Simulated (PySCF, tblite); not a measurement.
# C₃H₁₀Br₂Si₂: geometry, infrared bands and NMR shifts

Aim: predict the infrared bands and NMR shifts of C₃H₁₀Br₂Si₂ (`C[SiH](C)[C@@H](Br)[SiH2]Br`).

The runs use tblite 0.8.0 and PySCF 2.14.0, with density-fitted response routines of our own; the level of theory stands in each step. All values are computed, except where a source is named. Atoms count from 0, in the outputs and in this text.

### Step 1. The molecule as given

17 atoms, charge 0, multiplicity 1; geometry from: force field or distance geometry start.

Bonds of the start (Å): C0–Si1 1.87, Si1–C2 1.86, Si1–C3 1.86, C3–Br4 1.94, C3–Si5 1.85, Si5–Br6 2.25, C0–H7 1.11, C0–H8 1.10, C0–H9 1.10, Si1–H10 1.45, C2–H11 1.10, C2–H12 1.10, C2–H13 1.11, C3–H14 1.12, Si5–H15 1.47, Si5–H16 1.47.

### Step 2. Optimising the geometry with GFN2-xTB

What the job is given:

```
{"job": {"kind": "relax", "xc": "GFN2-xTB", "basis": "xTB"}, "charge": 0, "multiplicity": 1}
C     -1.114600     1.761900     0.417600
Si    -0.537700     0.077500    -0.145100
C     -1.960700    -1.113900    -0.023100
C      0.851000    -0.571100     0.902600
Br     0.730200    -2.502900     0.915700
Si     2.484400    -0.124100     0.167800
Br     3.746700     0.948700     1.685700
H     -1.707500     1.600500     1.336900
H     -0.212300     2.340700     0.663100
H     -1.695500     2.186800    -0.416800
H     -0.156800     0.207600    -1.538200
H     -1.635900    -2.014300     0.524400
H     -2.298700    -1.437000    -1.017700
H     -2.782100    -0.565300     0.487100
H      0.751600    -0.187300     1.945300
H      3.200700    -1.333200    -0.250600
H      2.330200     0.737200    -1.015100
```

Command:

```console
$ OMP_NUM_THREADS=1 python probes_run.py task.json out
```

This one command runs all jobs of the session in turn.

Standard output:

```text
step      E/eV     max force
  0    -630.10683    1.710
  1    -630.25881    0.794
  2    -630.36787    0.764
  3    -630.43022    0.632
  4    -630.49234    0.478
  5    -630.52907    0.416
  6    -630.55310    0.359
  7    -630.56969    0.408
  8    -630.58345    0.413
  9    -630.59596    0.270
 10    -630.60639    0.307
 11    -630.61303    0.206
 12    -630.61707    0.179
 13    -630.62025    0.137
 14    -630.62327    0.180
 15    -630.62689    0.189
 16    -630.63087    0.181
 17    -630.63413    0.158
 18    -630.63645    0.148
 19    -630.63855    0.193
 20    -630.64057    0.160
 21    -630.64210    0.107
 22    -630.64303    0.066
 23    -630.64369    0.077
 24    -630.64448    0.108
 25    -630.64552    0.105
 26    -630.64655    0.075
 27    -630.64740    0.088
 28    -630.64819    0.084
 29    -630.64910    0.089
 30    -630.65008    0.092
 31    -630.65094    0.080
 32    -630.65178    0.072
 33    -630.65297    0.122
 34    -630.65505    0.196
 35    -630.65821    0.228
 36    -630.66159    0.178
 37    -630.66379    0.126
 38    -630.66505    0.131
 39    -630.66657    0.124
 40    -630.66913    0.178
 41    -630.67254    0.203
 42    -630.67600    0.159
 43    -630.67883    0.120
 44    -630.68098    0.153
 45    -630.68315    0.149
 46    -630.68573    0.111
 47    -630.68811    0.112
 48    -630.69007    0.137
 49    -630.69232    0.157
 50    -630.69564    0.119
 51    -630.69903    0.123
 52    -630.70300    0.148
 53    -630.70820    0.234
 54    -630.71368    0.295
 55    -630.71964    0.259
 56    -630.72439    0.322
 57    -630.73126    0.300
 58    -630.73895    0.262
 59    -630.75292    0.159
 60    -630.75491    0.106
 61    -630.75738    0.103
 62    -630.76033    0.100
 63    -630.76177    0.099
 64    -630.76571    0.123
 65    -630.76890    0.122
 66    -630.77259    0.122
 67    -630.77607    0.133
 68    -630.77995    0.158
 69    -630.78376    0.130
 70    -630.78668    0.171
 71    -630.78911    0.137
 72    -630.79126    0.123
 73    -630.79377    0.091
 74    -630.79557    0.113
 75    -630.80051    0.141
 76    -630.80443    0.109
 77    -630.80766    0.104
 78    -630.80948    0.091
 79    -630.81155    0.099
 80    -630.81456    0.108
 81    -630.81815    0.112
 82    -630.82127    0.104
 83    -630.82326    0.086
 84    -630.82432    0.057
 85    -630.82486    0.081
 86    -630.82534    0.044
 87    -630.82575    0.051
 88    -630.82606    0.043
 89    -630.82634    0.036
 90    -630.82653    0.027
 91    -630.82665    0.023
 92    -630.82675    0.028
 93    -630.82691    0.038
 94    -630.82712    0.046
 95    -630.82734    0.047
 96    -630.82753    0.035
 97    -630.82770    0.036
 98    -630.82791    0.036
 99    -630.82812    0.042
100    -630.82829    0.040
101    -630.82844    0.032
102    -630.82866    0.033
103    -630.82902    0.042
104    -630.82949    0.049
105    -630.82985    0.039
106    -630.83004    0.030
107    -630.83015    0.028
108    -630.83036    0.032
109    -630.83080    0.060
110    -630.83156    0.083
111    -630.83235    0.076
112    -630.83280    0.047
113    -630.83312    0.045
114    -630.83339    0.045
115    -630.83371    0.058
116    -630.83429    0.055
117    -630.83479    0.062
118    -630.83538    0.067
119    -630.83637    0.072
120    -630.83821    0.099
121    -630.84006    0.139
122    -630.83650    0.265
123    -630.83901    0.250
124    -630.83716    0.272
125    -630.84369    0.072
126    -630.84417    0.045
127    -630.84470    0.105
128    -630.84522    0.062
129    -630.84617    0.054
130    -630.84693    0.059
131    -630.84794    0.070
132    -630.84882    0.063
133    -630.84943    0.069
134    -630.84998    0.067
135    -630.85050    0.057
136    -630.85107    0.056
137    -630.85164    0.072
138    -630.85265    0.094
139    -630.85379    0.081
140    -630.85523    0.073
141    -630.85627    0.050
142    -630.85675    0.060
143    -630.85677    0.084
144    -630.85746    0.035
145    -630.85774    0.027
146    -630.85795    0.025
147    -630.85805    0.026
148    -630.85823    0.043
149    -630.85836    0.055
150    -630.85854    0.040
151    -630.85869    0.031
152    -630.85883    0.025
153    -630.85893    0.019
154    -630.85900    0.019
155    -630.85904    0.016
156    -630.85911    0.018
157    -630.85921    0.021
158    -630.85935    0.028
159    -630.85953    0.042
160    -630.85973    0.047
161    -630.85994    0.042
162    -630.86016    0.029
163    -630.86039    0.033
164    -630.86059    0.051
165    -630.85975    0.147
166    -630.86090    0.035
167    -630.86102    0.029
168    -630.86131    0.021
169    -630.86138    0.023
170    -630.86154    0.023
171    -630.86162    0.018
172    -630.86172    0.020
173    -630.86180    0.021
174    -630.86190    0.019
175    -630.86197    0.016
176    -630.86203    0.016
177    -630.86207    0.020
178    -630.86211    0.017
179    -630.86216    0.020
180    -630.86222    0.019
181    -630.86228    0.017
182    -630.86233    0.016
183    -630.86237    0.018
184    -630.86241    0.015
185    -630.86245    0.019
186    -630.86249    0.021
187    -630.86255    0.023
188    -630.86262    0.018
189    -630.86268    0.017
190    -630.86272    0.019
191    -630.86277    0.028
192    -630.86285    0.035
193    -630.86296    0.034
194    -630.86310    0.032
195    -630.86323    0.040
196    -630.86338    0.036
197    -630.86358    0.033
198    -630.86378    0.034
199    -630.86397    0.026
200    -630.86408    0.022
201    -630.86415    0.015
202    -630.86416    0.021
203    -630.86420    0.014
204    -630.86421    0.008
```

Hardware: 1 thread of Intel Xeon at 2.50GHz, shared host.

Along the way: (not every step is listed)

```
step  energy from step 0 (eV)  largest force (eV/Å)
   0                   0.0000                1.7096
   1                  -0.1520                0.7943
   2                  -0.2610                0.7641
   3                  -0.3234                0.6320
   4                  -0.3855                0.4783
   5                  -0.4222                0.4159
   6                  -0.4463                0.3593
   7                  -0.4629                0.4078
   8                  -0.4766                0.4131
  27                  -0.5406                0.0877
  46                  -0.5789                0.1106
  65                  -0.6621                0.1223
  84                  -0.7175                0.0566
 103                  -0.7222                0.0421
 122                  -0.7297                0.2648
 141                  -0.7494                0.0499
 160                  -0.7529                0.0472
 179                  -0.7553                0.0195
 198                  -0.7570                0.0342
 199                  -0.7571                0.0260
 200                  -0.7572                0.0220
 201                  -0.7573                0.0147
 202                  -0.7573                0.0206
 203                  -0.7574                0.0142
 204                  -0.7574                0.0079
```

Distances of close pairs at the start and the end, largest changes first:

```
   bond  before (Å)  after (Å)  change (Å)
 Si1–C3       1.857      1.929      +0.073
 C3–Br4       1.936      1.986      +0.051
 C3–Si5       1.846      1.892      +0.046
 Si1–C2       1.860      1.896      +0.036
Si5–Br6       2.247      2.219      -0.027
 C0–Si1       1.867      1.895      +0.027
 C3–H14       1.116      1.091      -0.025
 C2–H13       1.112      1.087      -0.024
```

The end geometry stands in the next job.

### Step 3. Harmonic vibrations with GFN2-xTB

What the job is given:

```
{"job": {"kind": "ir", "xc": "GFN2-xTB", "basis": "xTB"}, "charge": 0, "multiplicity": 1}
C     -0.855466     1.770473     0.303736
Si    -0.646045    -0.021326    -0.275180
C     -2.171183    -1.062784     0.154353
C      0.864374    -0.812682     0.627366
Br     1.064112    -2.655241    -0.087061
Si     2.581436    -0.047296     0.410572
Br     2.585385     1.895727     1.483099
H     -0.848097     1.854030     1.387208
H     -0.070089     2.418042    -0.072904
H     -1.801757     2.167632    -0.049018
H     -0.323169    -0.099854    -1.709586
H     -2.034830    -2.107162    -0.110618
H     -3.041569    -0.700034    -0.383238
H     -2.401633    -1.019150     1.216070
H      0.640872    -0.956105     1.685191
H      3.608474    -0.855476     1.049121
H      2.842187     0.243236    -0.989560
```

Standard output:

```text
mode    cm-1     km/mol
  1      24.9      2.31
  2      49.6      9.45
  3      74.8      7.12
  4     102.6      3.03
  5     115.6      2.46
  6     120.1      0.13
  7     141.3      0.62
  8     159.6      2.51
  9     183.2      2.42
 10     191.9      4.63
 11     229.3      1.38
 12     425.0      5.09
 13     444.5     25.43
 14     529.6     66.77
 15     589.5     13.67
 16     616.2     67.04
 17     639.0     89.63
 18     684.8     52.36
 19     710.9    111.81
 20     734.6    530.20
 21     761.8    196.77
 22     766.2      3.56
 23     796.0      2.51
 24     827.2     24.47
 25     829.7    102.01
 26     838.6    223.11
 27     863.4    283.00
 28    1067.6     81.88
 29    1123.3      7.86
 30    1376.6     25.30
 31    1380.9     11.73
 32    1471.7      3.54
 33    1475.8      5.10
 34    1480.1      1.26
 35    1484.6      7.70
 36    2200.9    223.50
 37    2344.3    258.75
 38    2361.6    135.86
 39    2945.5     13.45
 40    3025.2     11.12
 41    3035.2     23.48
 42    3042.6     25.49
 43    3047.2      4.10
 44    3050.8     26.77
 45    3053.1     27.68
```

Which atoms move in the most intense modes:

```
cm⁻¹  km/mol                                 atoms
 711   111.8  C2 21 %, C0 21 %, Si1 16 %, H15 11 %
 735   530.2          H15 36 %, H16 23 %, Si5 13 %
 762   196.8                    H16 47 %, H15 47 %
 839   223.1           H11 29 %, Si1 19 %, C2 12 %
 863   283.0           H9 20 %, Si1 16 %, H12 16 %
2201   223.5                              H10 97 %
2344   258.8                    H15 72 %, H16 23 %
2362   135.9                    H16 73 %, H15 25 %
```

### Step 4. NMR shieldings: PBE0/pcSseg-1

Settings changed since step 3:

```diff
@@ -1,2 +1,2 @@
-{"job": {"kind": "ir", "xc": "GFN2-xTB", "basis": "xTB"}, "charge": 0, "multiplicity": 1}
+{"job": {"kind": "nmr", "xc": "PBE0", "basis": "pcSseg-1"}, "charge": 0, "multiplicity": 1}
 C     -0.855466     1.770473     0.303736
```

Level: GIAO PBE0/pcSseg-1 NMR shielding, non-relativistic, gas phase.

Standard output:

```text
coarse grid: 67752 points
cycle   1  E = -5846.0707170712  dE = -2.092e+00  |g| = 1.050e+00  |ddm| = 3.866e+00
cycle   2  E = -5846.0718120393  dE = -1.095e-03  |g| = 6.502e-01  |ddm| = 8.213e-01
cycle   3  E = -5846.1304534564  dE = -5.864e-02  |g| = 1.828e-01  |ddm| = 5.903e-01
cycle   4  E = -5846.1385022961  dE = -8.049e-03  |g| = 3.393e-02  |ddm| = 1.866e-01
cycle   5  E = -5846.1387005282  dE = -1.982e-04  |g| = 8.440e-03  |ddm| = 3.665e-02
cycle   6  E = -5846.1387172343  dE = -1.671e-05  |g| = 2.521e-03  |ddm| = 1.016e-02
cycle   7  E = -5846.1387187177  dE = -1.483e-06  |g| = 6.389e-04  |ddm| = 2.934e-03
final grid: 137344 points
cycle   8  E = -5846.1387310754  dE =  2.121e-08  |g| = 9.013e-04  |ddm| = 2.381e-03
cycle   9  E = -5846.1387308172  dE =  2.582e-07  |g| = 1.359e-03  |ddm| = 2.090e-03
cycle  10  E = -5846.1387312443  dE = -4.272e-07  |g| = 1.428e-04  |ddm| = 1.297e-03
cycle  11  E = -5846.1387312486  dE = -4.208e-09  |g| = 1.027e-05  |ddm| = 1.460e-04
cycle  12  E = -5846.1387312486  dE = -1.728e-11  |g| = 3.028e-06  |ddm| = 1.501e-05
converged SCF energy = -5846.1387312486

GIAO shielding tensors (ppm)
atom      isotropic    diamagn.    paramagn.     s11        s22        s33       span
  0 C      187.024     254.828     -67.804    181.015    187.825    192.233     11.218
  1 Si     357.246     880.470    -523.224    329.507    361.830    380.400     50.893
  2 C      190.403     253.535     -63.132    184.849    191.601    194.760      9.910
  3 C      157.278     258.282    -101.004    131.771    144.083    195.981     64.210
  4 Br    2395.345    3123.509    -728.164   1997.258   2166.081   3022.696   1025.438
  5 Si     374.699     877.522    -502.823    350.156    366.223    407.719     57.563
  6 Br    2674.627    3125.875    -451.248   2458.012   2709.532   2856.337    398.325
  7 H       31.430      31.959      -0.529     27.513     30.400     36.377      8.864
  8 H       31.054      31.876      -0.821     25.149     30.874     37.139     11.991
  9 H       31.593      30.431       1.161     25.992     28.798     39.988     13.996
 10 H       27.284      30.131      -2.847     24.471     25.908     31.473      7.002
 11 H       30.734      30.489       0.245     24.068     31.346     36.788     12.719
 12 H       31.615      29.738       1.877     26.657     28.149     40.039     13.382
 13 H       31.589      30.947       0.642     27.500     29.107     38.159     10.659
 14 H       29.239      32.667      -3.429     23.842     28.557     35.317     11.475
 15 H       26.360      27.367      -1.007     20.326     26.802     31.952     11.626
 16 H       26.668      28.137      -1.470     22.166     26.262     31.575      9.410
```

Wall time 2.4 min (1 thread of Intel Xeon at 2.50GHz, shared host); peak memory 1.1 GiB.

The references, computed at this level on geometries of the same kind, shield at (ppm): ¹H TMS 31.72, ¹³C TMS 186.9, ²⁹Si TMS 349.2, ⁷⁹Br HBr 2622. Their shielding less the atom's gives the shift. The references are single molecules in the gas phase. Atoms listed in one row are averaged.

```
        atoms                                  environment  σ (ppm)  δ (ppm)  δ scaled to CDCl3
           C3                 sp3 CH bonded to Br and 2 Si    157.3     29.6               12.2
           C0                   methyl carbon bonded to Si    187.0     -0.1               -2.0
           C2                   methyl carbon bonded to Si    190.4     -3.5               -5.3
          H15        hydrogen on a silicon bonded to C, Br    26.36     5.36                  –
          H16        hydrogen on a silicon bonded to C, Br    26.67     5.05                  –
          H10          hydrogen on a silicon bonded to 3 C    27.28     4.43                  –
          H14  hydrogen on an sp3 CH bonded to Br and 2 Si    29.24     2.48               2.44
H11, H12, H13     hydrogen on a methyl carbon bonded to Si    31.31     0.40               0.49
   H7, H8, H9     hydrogen on a methyl carbon bonded to Si    31.36     0.36               0.44
          Si1                     silicon bonded to 3 C, H    357.2     -8.1                  –
          Si5                 silicon bonded to C, Br, 2 H    374.7    -25.5                  –
          Br4                          bromine bonded to C     2395      227                  –
          Br6                         bromine bonded to Si     2675      -53                  –
```

The scaled column applies a straight-line fit of computed shieldings to shifts measured in CDCl3, with any fitted terms for Cl, Br or S neighbours (root-mean-square error 0.16 ppm for H, 1.9 ppm for C).

The run also stored atomic charges by several schemes (e):

```
atoms  Mulliken    IAO  Hirshfeld  ESP fit
   C0     -0.63  -0.72      -0.22    -0.64
  Si1      0.83   0.93       0.36     0.86
   C2     -0.62  -0.72      -0.22    -0.82
   C3     -0.77  -0.69      -0.18    -0.69
  Br4     -0.15  -0.05      -0.01    -0.02
  Si5      0.77   0.73       0.31     0.17
  Br6     -0.38  -0.27      -0.10    -0.13
```

Mayer bond orders: C0–Si1 0.97, Si1–C2 0.98, Si1–C3 0.76, C3–Br4 0.98, C3–Si5 0.85, Si5–Br6 0.91.

### Step 5. What came out

| quantity | value |
| --- | --- |
| strongest single infrared mode (GFN2-xTB) | 735 cm⁻¹, 530 km/mol |
| zero-point energy (GFN2-xTB) | 73.5 kcal/mol |
| ¹³C shifts against TMS (PBE0/pcSseg-1) | 29.6, -0.1, -3.5 ppm |
| ¹H shifts against TMS (PBE0/pcSseg-1, means over atoms taken as alike) | 5.36, 5.05, 4.43, 2.48, 0.40, 0.36 ppm |
| ²⁹Si shifts against TMS (PBE0/pcSseg-1) | -8.1, -25.5 ppm |
| ⁷⁹Br shifts against HBr (PBE0/pcSseg-1) | 227, -53 ppm |

**Reading.** Relaxing lowered the energy by 0.757 eV in 204 steps; the close pair that moved most is Si1–C3, from 1.857 to 1.929 Å. No mode is imaginary among the 45: a minimum at this level. The strongest single mode, at 735 cm⁻¹, is carried by H15, H16, Si5. GFN2-xTB is a fitted tight-binding method: band positions and strengths are rough. Its intensities can rank the bands wrongly. C3 stands next to heavy halogen, whose spin-orbit shielding this run leaves out, so the computed shift lies too far downfield, most of all for carbon beside Br or I. At PBE0/pcSseg-1: The largest span, 1025 ppm, is at Br4, where the paramagnetic term is -728 ppm. Spin-orbit coupling is left out, which matters for shieldings and couplings at and beside the heavy atoms.
